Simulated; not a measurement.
# TiSb2: the cost of one run

Computed with an electronic-structure code (DFT PBE, scalar-relativistic, plane waves, PAW, and further levels as typed in the inputs, unless a step's input says otherwise).

### 1 The starting structure

It takes space group I4/mcm (No. 140, tetragonal). The conventional cell has a = 6.649 Å, b = 6.649 Å, c = 5.798 Å, α = 90.00°, β = 90.00°, γ = 90.00°. Ti (site symmetry 422) has 2 Ti at 2.90 Å and 8 Sb at 2.91 Å as nearest neighbours. Around Sb (site symmetry m2m) lie 1 Sb at 2.85 Å and 4 Ti at 2.91 Å.

As a file:

```
Ti Sb
1.0
    -3.32450    3.32450    2.89880
     3.32450   -3.32450    2.89880
     3.32450    3.32450   -2.89880
Ti Sb
2 4
Direct
  0.25000 0.25000 0.00000
  0.75000 0.75000 0.00000
  0.65156 0.15156 0.80312
  0.15156 0.34844 0.50000
  0.34844 0.84844 0.19688
  0.84844 0.65156 0.50000
```

### 2 Relaxing cell and atoms: TiSb2, no spin

Input file input.yaml:

```yaml
crystal:
  lattice:
    - [-3.3245, 3.3245, 2.8988]
    - [3.3245, -3.3245, 2.8988]
    - [3.3245, 3.3245, -2.8988]
  atoms:
    - { symbol: Ti, position: [0.25, 0.25, 0.0] }
    - { symbol: Ti, position: [0.75, 0.75, 0.0] }
    - { symbol: Sb, position: [0.65156, 0.15156, 0.80312] }
    - { symbol: Sb, position: [0.15156, 0.34844, 0.5] }
    - { symbol: Sb, position: [0.34844, 0.84844, 0.19688] }
    - { symbol: Sb, position: [0.84844, 0.65156, 0.5] }
scf:
  occupations: { method: gaussian, width: 0.05 }
output:
  forces: true
  stress: true
hamiltonian:
  xc: pbe
kpoints:
  mp_grid: { grid: [12, 12, 12] }
relax:
  f_tol: 0.003
  cell: { stress_tol: 0.03 }
```

Started as:

```console
dft run input.yaml --threads 8 --pin off --max-ram 16384MiB --backend cpu --events-out ev --progress --plain --runs-dir out
```

Q: Estimate wall time and peak memory on 8 threads of Intel Xeon Platinum 8488C (Sapphire Rapids), shared host.

About 30 s, with a peak of 1.2 GiB.
